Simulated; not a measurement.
# RbZr2: a trial structure relaxed, part 3 of 3

Where does RbZr2 go from the start given, rutile type (P4_2/mnm, No. 136)?

DFT PBE, scalar-relativistic, plane waves, PAW. The steps go on from the part before.

## (4) Changing settings: xc_grid 3

Contents of input.yaml:

```yaml
crystal:
  lattice:
    - [5.7593381669, 0.0, 0.0]
    - [0.0, 5.7593381669, 0.0]
    - [0.0, 0.0, 6.0680844553]
  atoms:
    - { symbol: Rb, position: [0.0, 0.0, 0.0] }
    - { symbol: Rb, position: [0.5, 0.5, 0.5] }
    - { symbol: Zr, position: [0.3436164489, 0.3436164489, 0.0] }
    - { symbol: Zr, position: [0.1563835511, 0.8436164489, 0.5] }
    - { symbol: Zr, position: [0.6563835511, 0.6563835511, 0.0] }
    - { symbol: Zr, position: [0.8436164489, 0.1563835511, 0.5] }
basis:
  ecutwfc: 420
  xc_grid: 3
kpoints:
  mp_grid: { grid: [6, 6, 10] }
hamiltonian:
  xc: pbe
scf:
  occupations: { method: gaussian, width: 0.1 }
output:
  forces: true
  eigenvalues: true
  stress: true
```

Run with:

```sh
> dft run input.yaml --threads 1 --pin off --max-ram 2560MiB --backend cpu --events-out ev --progress --plain --runs-dir out
```

Output, shortened:

```text
Warning: RAYON_NUM_THREADS=1 ignored (pool sized by the plan → 1); use --threads N
[...]
Pseudopotentials: kind: paw
Pseudopotential: Rb, paw, valence charge 9, recommended cutoff 420 eV (normal), Rb.paw
Pseudopotential: Zr, paw, valence charge 12, recommended cutoff 420 eV (normal), Zr.paw
Functional definition: PBE
[...]
Crystal: 6 atoms, lattice volume = 201.278 Å³
[...]
  atom   3  Zr     0.00090223     0.00090223     0.00000000
  atom   4  Zr    -0.00090223     0.00090223    -0.00000000
  atom   5  Zr    -0.00090223    -0.00090223    -0.00000000
  atom   6  Zr     0.00090223    -0.00090223     0.00000000
[...]
--- Stress (GPa, compression-positive) ---
        0.010775       0.000000      -0.000000
        0.000000       0.010775      -0.000000
       -0.000000      -0.000000       0.001159
  P = ⅓ Tr σ = 0.0076 GPa (0.076 kbar)
--- Band table (eV; the first three rows and the last of 60) ---
[...]
```

It took 22 s on 1 thread of Arm Neoverse V2, shared host; peak memory 0.66 GiB.

| run | ending | energy change | pressure (GPa) | gap (eV) | force (eV/Å) | cycles | time |
| --- | --- | --- | --- | --- | --- | --- | --- |
| step 3 | converged | 0 | 0.0 | 0.00 | 0.00 | - | 6.8 min |
| variant | converged | 0.0 meV/atom | 0.0 | 0.00 | 0.00 | 8 | 22 s |

Changing the numerical grids leaves the energy as it was (0.0 meV/atom).

## (5) Second relaxation, mesh chosen anew

Contents of input.yaml:

```yaml
crystal:
  lattice:
    - [5.7593381669, 0.0, 0.0]
    - [0.0, 5.7593381669, 0.0]
    - [0.0, 0.0, 6.0680844553]
  atoms:
    - { symbol: Rb, position: [0.0, 0.0, 0.0] }
    - { symbol: Rb, position: [0.5, 0.5, 0.5] }
    - { symbol: Zr, position: [0.3436164489, 0.3436164489, 0.0] }
    - { symbol: Zr, position: [0.1563835511, 0.8436164489, 0.5] }
    - { symbol: Zr, position: [0.6563835511, 0.6563835511, 0.0] }
    - { symbol: Zr, position: [0.8436164489, 0.1563835511, 0.5] }
basis:
  ecutwfc: 420
kpoints:
  mp_grid: { grid: [8, 8, 6] }
hamiltonian:
  xc: pbe
scf:
  occupations: { method: gaussian, width: 0.1 }
output:
  forces: true
  stress: true
  eigenvalues: true
relax:
  adjacent_minimum: "off"
  f_tol: 0.01
  max_steps: 80
  cell: { stress_tol: 0.05 }
```

Run with:

```sh
> dft run input.yaml --threads 1 --pin off --max-ram 2560MiB --backend cpu --events-out ev --progress --plain --runs-dir out
```

Output:

```text
Warning: RAYON_NUM_THREADS=1 ignored (pool sized by the plan → 1); use --threads N
Engine: dft, aarch64-unknown-linux-gnu
Pseudopotentials: kind: paw
Pseudopotential: Rb, paw, valence charge 9, recommended cutoff 420 eV (normal), Rb.paw
Pseudopotential: Zr, paw, valence charge 12, recommended cutoff 420 eV (normal), Zr.paw
Functional definition: PBE
  parameter kappa = 0.804
  parameter beta = 0.06672455060314922
  exchange = pbe_x(kappa = kappa, mu = beta*pi^2/3)
  correlation = pbe_c(beta = beta)
Crystal: 6 atoms, lattice volume = 201.278 Å³
Basis set: ecut = 420 eV, 3913 PW (Γ), exchange–correlation on 80×80×90 points (8 copies of the dense FFT grid, shifted against one another)
Bands: 40, of which v1, the nominal top of the filled ones, is band 33 counted from 1 (32 counted from 0)
Symmetry: 16 space group operations
Space group: P42/mnm (ITA 136), of the structure as read, at distance tolerance 5.9e-5 Å
k-points: 60 of 384
Non-local potential: Rb, projectors of the file, l = 0: 3, l = 1: 2, l = 2: 2
Non-local potential: Zr, projectors of the file, l = 0: 3, l = 1: 2, l = 2: 2, l = 3: 2
PAW form: soft (Blöchl's): semilocal exchange-correlation on the pseudo side does not see the compensation charge
PAW one-centre angular grid: Rb, 110 points (default); XC on 64 Gauss nodes
PAW one-centre angular grid: Zr, 590 points (default); XC on 64 Gauss nodes
Initial density: superposition of atomic densities (neutral atoms: chi_scale 0, normalization atom), corrected by the library's trained network
Initial wavefunctions: pseudopotential atomic-orbital guess
Functional: x = pbe(κ = 0.804, μ = 0.2195149727645171), c = pbe(β = 0.06672455060314922)
SCF iter   1: F=—  HF=-23257.526948 eV  |F-HF|=—  |Δ(HF+E_count)|=         —  Δρ=7.69e-3  dr2=3.16e-1  ethr=1.77e-3  ⟨swp⟩=6.1  Hψ=10326  notcnv=0
preconditioner: auto → Kerker (q_TF=auto, 2.266 Å⁻¹)  [metal: Δε(μ)=0.001 eV  Ē_g=6.177 eV  σ=0.100 eV  W_gap=0.01  n_scr=32 (ndim 8)  ℏωp=14.3 eV  f_vac=0.000  D(μ)=7.92/eV (n_scr^D=80)]
SCF iter   2: F=—  HF=-23257.481659 eV  |F-HF|=—  |Δ(HF+E_count)|=   4.53e-2  Δρ=4.39e-3  dr2=1.00e-1  ethr=4.78e-4  ⟨swp⟩=1.2  Hψ=2904  notcnv=0
SCF iter   3: F=—  HF=-23257.467029 eV  |F-HF|=—  |Δ(HF+E_count)|=   1.46e-2  Δρ=1.16e-3  dr2=4.63e-3  ethr=1.52e-4  ⟨swp⟩=2.0  Hψ=2968  notcnv=0
SCF iter   4: F=—  HF=-23257.466756 eV  |F-HF|=—  |Δ(HF+E_count)|=   2.73e-4  Δρ=3.02e-4  dr2=3.84e-4  ethr=7.01e-6  ⟨swp⟩=2.5  Hψ=4217  notcnv=0
SCF iter   5: F=—  HF=-23257.466743 eV  |F-HF|=—  |Δ(HF+E_count)|=   1.26e-5  Δρ=8.84e-5  dr2=3.37e-5  ethr=5.81e-7  ⟨swp⟩=2.0  Hψ=2920  notcnv=0
SCF iter   6: F=—  HF=-23257.466605 eV  |F-HF|=—  |Δ(HF+E_count)|=   1.38e-4  Δρ=2.17e-5  dr2=1.77e-6  ethr=5.11e-8  ⟨swp⟩=2.0  Hψ=3162  notcnv=0  defer=37
SCF iter   7: F=—  HF=-23257.466605 eV  |F-HF|=—  |Δ(HF+E_count)|=   1.13e-7  Δρ=6.92e-6  dr2=1.03e-7  ethr=2.68e-9  ⟨swp⟩=2.0  Hψ=3323  notcnv=0  defer=37
SCF iter   8: F=-23257.466605 eV  HF=-23257.466605 eV  |F-HF|=5.42e-10  |Δ(HF+E_count)|=   2.56e-8  Δρ=1.93e-6  dr2=9.81e-9  ethr=1.52e-10  ⟨swp⟩=8.3  Hψ=9083  notcnv=0
SCF 1 converged in 8 iterations: F = -23257.466605 eV  dr2 = 9.81e-9
relax step   1: F+E_penalty+E_count = -23257.46660479 eV  Δ(F+E_penalty+E_count) = +0.000e0 eV  max|allowed force component| = 1.021e-2 eV/Å  Δτ_max = 0.0000 Å  P = +0.030 GPa  Ω = 201.278 Å³  (8 SCF iters, dr2 threshold 1.00e-7 eV, accepted)
Crystal: 6 atoms, lattice volume = 201.388 Å³
Initial density: handed on by an earlier stage of this run
Initial wavefunctions: those handed on with the density
iter 1 solved again at ethr=1.11e-7 eV; its pass at ethr=3.10e-3 eV (dr2=7.30e-5 eV) is discarded
SCF iter   1: F=—  HF=-23257.466888 eV  |F-HF|=—  |Δ(HF+E_count)|=         —  Δρ=1.75e-4  dr2=7.92e-5  ethr=1.11e-7  ⟨swp⟩=2.7  Hψ=12548  notcnv=0
preconditioner: auto → Kerker (q_TF=auto, 2.265 Å⁻¹)  [metal: Δε(μ)=0.007 eV  Ē_g=6.119 eV  σ=0.100 eV  W_gap=0.04  n_scr=32 (ndim 8)  ℏωp=14.3 eV  f_vac=0.000  D(μ)=7.69/eV (n_scr^D=64)]
SCF iter   2: F=—  HF=-23257.466877 eV  |F-HF|=—  |Δ(HF+E_count)|=   1.09e-5  Δρ=8.24e-5  dr2=1.60e-5  ethr=1.11e-7  ⟨swp⟩=1.4  Hψ=2510  notcnv=0
SCF iter   3: F=—  HF=-23257.466882 eV  |F-HF|=—  |Δ(HF+E_count)|=   4.66e-6  Δρ=1.89e-5  dr2=6.66e-7  ethr=2.42e-8  ⟨swp⟩=2.0  Hψ=2863  notcnv=0
SCF iter   4: F=—  HF=-23257.466728 eV  |F-HF|=—  |Δ(HF+E_count)|=   1.54e-4  Δρ=3.43e-6  dr2=3.63e-8  ethr=1.01e-9  ⟨swp⟩=2.1  Hψ=3298  notcnv=0
iter 5 did not close the SCF: its close was put off for the readings that it lacked (scf_convergence_deferred on its scf_iter line)
SCF iter   5: F=-23257.466728 eV  HF=-23257.466728 eV  |F-HF|=7.28e-11  |Δ(HF+E_count)|=   4.17e-9  Δρ=9.03e-7  dr2=2.31e-9  ethr=5.51e-11  ⟨swp⟩=2.0  Hψ=3399  notcnv=0
SCF iter   6: F=-23257.466728 eV  HF=-23257.466728 eV  |F-HF|=7.28e-12  |Δ(HF+E_count)|=  2.91e-10  Δρ=2.70e-7  dr2=2.26e-10  ethr=3.50e-12  ⟨swp⟩=2.1  Hψ=8042  notcnv=0
SCF 2 converged in 6 iterations: F = -23257.466728 eV  dr2 = 2.26e-10
relax step   2: F+E_penalty+E_count = -23257.46672752 eV  Δ(F+E_penalty+E_count) = -1.227e-4 eV  max|allowed force component| = 6.283e-3 eV/Å  Δτ_max = 0.0008 Å  P = -0.006 GPa  Ω = 201.388 Å³  energy of the carried Pulay correction = -6.613e-6 eV  (6 SCF iters, dr2 threshold 1.06e-8 eV, accepted)
Initial wavefunctions: pseudopotential atomic-orbital guess (no wavefunctions were taken with the density)
iter 1 solved again at ethr=1.50e-7 eV; its pass at ethr=3.10e-3 eV (dr2=9.90e-5 eV) is discarded
SCF iter   1: F=—  HF=-23257.466868 eV  |F-HF|=—  |Δ(HF+E_count)|=         —  Δρ=2.33e-6  dr2=1.74e-9  ethr=1.50e-7  ⟨swp⟩=3.9  Hψ=17863  notcnv=0
eigensolver tolerance schedule: the retry pair's looser diagonalisation over-reported the residual by 57047.17 of it (diagonalisation noise at an unbounded share of the residual, at the tolerance the schedule requests for it); recorded, not acted on — ethr = c·dr2/N_el stays at c = 1.0e-1
preconditioner: auto → Kerker (q_TF=auto, 2.265 Å⁻¹)  [metal: Δε(μ)=0.007 eV  Ē_g=6.119 eV  σ=0.100 eV  W_gap=0.04  n_scr=32 (ndim 8)  ℏωp=14.3 eV  f_vac=0.000  D(μ)=7.68/eV (n_scr^D=64)]
SCF iter   2: F=—  HF=-23257.466733 eV  |F-HF|=—  |Δ(HF+E_count)|=   1.34e-4  Δρ=1.19e-6  dr2=5.57e-10  ethr=2.63e-12  ⟨swp⟩=4.2  Hψ=6978  notcnv=0
SCF iter   3: F=—  HF=-23257.466734 eV  |F-HF|=—  |Δ(HF+E_count)|=   1.31e-8  Δρ=6.82e-7  dr2=1.92e-10  ethr=1.00e-12  ⟨swp⟩=1.0  Hψ=2400  notcnv=0
iter 4 did not close the SCF: its close was put off for the readings that it lacked (scf_convergence_deferred on its scf_iter line)
SCF iter   4: F=-23257.466734 eV  HF=-23257.466734 eV  |F-HF|=3.27e-11  |Δ(HF+E_count)|=   6.20e-9  Δρ=6.80e-8  dr2=1.02e-11  ethr=1.00e-12  ⟨swp⟩=1.0  Hψ=2400  notcnv=0
iter 5 did not close the SCF: its close was put off for the readings that it lacked (scf_convergence_deferred on its scf_iter line)
SCF iter   5: F=-23257.466734 eV  HF=-23257.466734 eV  |F-HF|=1.09e-11  |Δ(HF+E_count)|=  2.18e-11  Δρ=2.86e-8  dr2=2.17e-12  ethr=1.00e-12  ⟨swp⟩=1.0  Hψ=2400  notcnv=0
iter 6 did not close the SCF: its close was put off for the readings that it lacked (scf_convergence_deferred on its scf_iter line)
SCF iter   6: F=-23257.466734 eV  HF=-23257.466734 eV  |F-HF|=0.00e0  |Δ(HF+E_count)|=  1.09e-11  Δρ=1.33e-8  dr2=7.22e-13  ethr=1.00e-12  ⟨swp⟩=1.0  Hψ=2400  notcnv=0
iter 7 did not close the SCF: its close was put off for the readings that it lacked (scf_convergence_deferred on its scf_iter line)
SCF iter   7: F=-23257.466734 eV  HF=-23257.466734 eV  |F-HF|=1.46e-11  |Δ(HF+E_count)|=    0.00e0  Δρ=7.28e-9  dr2=1.74e-13  ethr=1.00e-12  ⟨swp⟩=1.0  Hψ=2400  notcnv=0
SCF iter   8: F=-23257.466734 eV  HF=-23257.466734 eV  |F-HF|=0.00e0  |Δ(HF+E_count)|=    0.00e0  Δρ=2.91e-9  dr2=2.43e-14  ethr=1.00e-12  ⟨swp⟩=1.9  Hψ=5281  notcnv=0
SCF 3 converged in 8 iterations: F = -23257.466734 eV  dr2 = 2.43e-14
relax step   3: F+E_penalty+E_count = -23257.46673351 eV  Δ(F+E_penalty+E_count) = -5.993e-6 eV  max|allowed force component| = 6.280e-3 eV/Å  Δτ_max = 0.0000 Å  P = -0.006 GPa  Ω = 201.388 Å³  stress off target by 2.53e-2 GPa  SCF on the basis re-selected at this cell (its energy is not comparable with the rows above)  (8 SCF iters)
basis re-selected at this cell: Δ(F+E_penalty+E_count) = -5.993e-6 eV, ΔP = -0.000 GPa vs the last step (what re-selecting the basis moved, of the pressure what is left beyond the Pulay correction that the steps carried, after the strain that the cell walked since its last selection, with what the two solves' SCF thresholds leave and, on support functions, any second-order correction that the steps lacked; it is no measure of the basis error at this ecutwfc). This SCF's stress stands 2.53e-2 GPa from its target on what of the cell is left free (relax.cell.stress_tol is 5.00e-2 GPa) and its largest allowed force component is 6.28e-3 eV/Å (relax.f_tol is 1.00e-2 eV/Å): within both
SCF converged after 8 iterations
Free energy (F): -23257.466734 eV
Harris-Foulkes:  -23257.466734 eV  (|F-HF|=0.00e0)
Internal energy: -23257.428351 eV  (E = F + TS)
E sigma→0 (E₀):  -23257.447542 eV
Entropy (-TS):   -0.038382 eV (-6.397 meV/atom)
Fermi energy:    8.169461 eV
--- Per-component energies (eV) ---
  E_band       = -770.753756
  E_kinetic    = 1715.117668
  E_local      = -4678.695971  (includes V_loc(G=0)·N_el)
  E_nonlocal   = 677.719450
  E_hartree    = 1471.096021
  E_xc         = -900.670962
  E_vxc        = -1028.560983  (∫ρ·V_xc dr)
  E_paw        = -17055.058526  (= ΣΔE_a)
  E_vpaw       = -398.526064  (= ΣTr[D̂ρ^β])
  E_aug_tail   = 0.000102  (compensation charges beyond the density's cutoff)
  E_ewald      = -4486.936132
  E_smearing   = -0.038382  (= −TS)
  E_closure    = 0.000000  (closes the sum)
  Σ components = -23257.466734   (vs F -23257.466734, Δ=0.00e0)
--- Forces (eV/Å), atoms counted from 1 ---
  atom   1  Rb     0.00000000     0.00000000     0.00000000
  atom   2  Rb     0.00000000    -0.00000000     0.00000000
  atom   3  Zr    -0.00628033    -0.00628033     0.00000000
  atom   4  Zr     0.00628033    -0.00628033     0.00000000
  atom   5  Zr     0.00628033     0.00628033    -0.00000000
  atom   6  Zr    -0.00628033     0.00628033    -0.00000000
  max |Σ_I F_I| component: 1.04e-17 eV/Å
--- Stress (GPa, compression-positive) ---
        0.004216       0.000000      -0.000000
        0.000000       0.004216      -0.000000
       -0.000000      -0.000000      -0.025255
  P = ⅓ Tr σ = -0.0056 GPa (-0.056 kbar)
--- Band table (eV; the first three rows and the last of 60) ---
  k-point 0: bands = ["-40.9917", "-40.9885", "-40.7382", "-40.7382", "-19.9394", "-19.7895", "-19.1742", "-19.1489", "-19.1318", "-19.0172", "-19.0172", "-18.9980", "-18.9351", "-18.9351", "-18.8356", "-18.8183", "-18.1058", "-18.1058", "-3.9148", "-3.9148", "-3.6994", "-3.6646", "-3.4392", "-3.4392", "4.8321", "7.2905", "7.5369", "7.5369", "7.6804", "7.7671", "7.8470", "7.8879", "8.1650", "8.1650", "8.3004", "8.4498", "8.6701", "9.1364", "9.7730", "9.9333"]
  k-point 1: bands = ["-40.9915", "-40.9887", "-40.7382", "-40.7382", "-19.9335", "-19.8041", "-19.2080", "-19.1946", "-19.0593", "-19.0173", "-19.0173", "-18.9791", "-18.9352", "-18.9352", "-18.8345", "-18.8194", "-18.1058", "-18.1058", "-3.9151", "-3.9151", "-3.7114", "-3.6806", "-3.4338", "-3.4338", "5.0108", "7.1245", "7.4784", "7.4835", "7.4835", "7.7799", "7.8119", "7.8909", "8.0676", "8.2943", "8.2943", "8.3441", "8.8999", "9.3330", "9.8084", "9.8084"]
  k-point 2: bands = ["-40.9909", "-40.9893", "-40.7382", "-40.7382", "-19.9146", "-19.8405", "-19.2451", "-19.2292", "-19.0174", "-19.0174", "-18.9901", "-18.9525", "-18.9353", "-18.9353", "-18.8313", "-18.8226", "-18.1059", "-18.1059", "-3.9157", "-3.9157", "-3.7331", "-3.7146", "-3.4228", "-3.4228", "5.5001", "6.7058", "7.2502", "7.4172", "7.4172", "7.6008", "7.7934", "7.9168", "7.9178", "8.1506", "8.5010", "8.5010", "9.0656", "9.1760", "9.4902", "9.4902"]
  k-point 59: bands = ["-40.9895", "-40.9895", "-40.7388", "-40.7388", "-19.8897", "-19.8897", "-19.2381", "-19.2381", "-19.0355", "-19.0355", "-18.9532", "-18.9532", "-18.9347", "-18.9347", "-18.8112", "-18.8112", "-18.1071", "-18.1071", "-3.9272", "-3.9272", "-3.7349", "-3.7349", "-3.4207", "-3.4207", "7.0017", "7.0017", "7.0214", "7.0214", "7.5602", "7.5602", "7.5955", "7.5955", "8.4164", "8.4164", "8.6238", "8.6238", "9.1758", "9.1758", "9.5016", "9.5016"]
--- Relaxed structure (2 steps of the walk, 2 accepted, 1 SCFs on fresh bases) ---
  F+E_penalty+E_count = -23257.46673351 eV   max|allowed force component| = 6.280e-3 eV/Å   (the final SCF, on the basis selected at the relaxed cell)
  cell:  # Å, volume = 201.3882 Å³
    - [5.7632293057654405, -1.1356174490427308e-33, 6.624435119415929e-34]
    - [-3.7853914968091025e-34, 5.7632293057654405, 1.1829348427528446e-34]
    - [6.979557478373913e-34, 1.2463495497096274e-34, 6.063204211998235]
  atoms:
    - { symbol: Rb, position: [-3.1375195698602455e-21, -1.67200630400201e-35, 2.479584422623433e-37] }
    - { symbol: Rb, position: [0.5, 0.5, 0.49999999999999994] }
    - { symbol: Zr, position: [0.3435174847978089, 0.3435174847978089, -1.1654046786330144e-35] }
    - { symbol: Zr, position: [0.15648251520219109, 0.8435174847978089, 0.49999999999999994] }
    - { symbol: Zr, position: [0.6564825152021911, 0.6564825152021911, 6.198961056558563e-36] }
    - { symbol: Zr, position: [0.8435174847978089, 0.15648251520219109, 0.49999999999999994] }
```

Wall time 76 s (1 thread of Arm Neoverse V2, shared host); peak memory 0.62 GiB.

Relaxation path:

| step | energy from step 1 (eV/cell) | largest force component (eV/Å) | pressure (GPa) | volume (Å³) |
| --- | --- | --- | --- | --- |
| 1 | 0.0000 | 0.0102 | 0.03 | 201.28 |
| 2 | -0.0001 | 0.0063 | -0.01 | 201.39 |
| 3 | -0.0001 | 0.0063 | -0.01 | 201.39 |

Step 1 is the start. Step 3 repeats the geometry before it on a plane-wave basis chosen anew for that cell, so its energy need not be comparable with the rows above.

|  | before | after | change |
| --- | --- | --- | --- |
| a (Å) | 5.759 | 5.763 | +0.1 % |
| b (Å) | 5.759 | 5.763 | +0.1 % |
| c (Å) | 6.068 | 6.063 | -0.1 % |
| volume (Å³/atom) | 33.55 | 33.56 | +0.1 % |
| shortest distance (Å) | 2.547 | 2.551 | +0.1 % |
| space group (0.01 Å) | P4_2/mnm | P4_2/mnm | same |

Forces and stress were held to the start's 16 operations: a distortion of lower symmetry was not tested.

## (6) Results

This closing draws on all 3 parts. Changes of volume or cell count from the first structure of part 1.

Formation energies count from the elements, computed with the same settings in runs not shown here.

```
                          quantity                                                                      value
                              cell  a = 5.763 Å, b = 5.763 Å, c = 6.063 Å, α = 90.00°, β = 90.00°, γ = 90.00°
                       space group                                                         P4_2/mnm (No. 136)
                            volume                                                              33.56 Å³/atom
                   gap on the mesh                                                               none (metal)
formation energy from the elements                                                             +2.099 eV/atom
```

The space group stayed P4_2/mnm, and from the first guess the volume went from 26.06 to 33.56 Å³/atom. The formation energy of +2.10 eV/atom is positive, so the elements lie lower than this structure; another structure of the compound can lie lower.
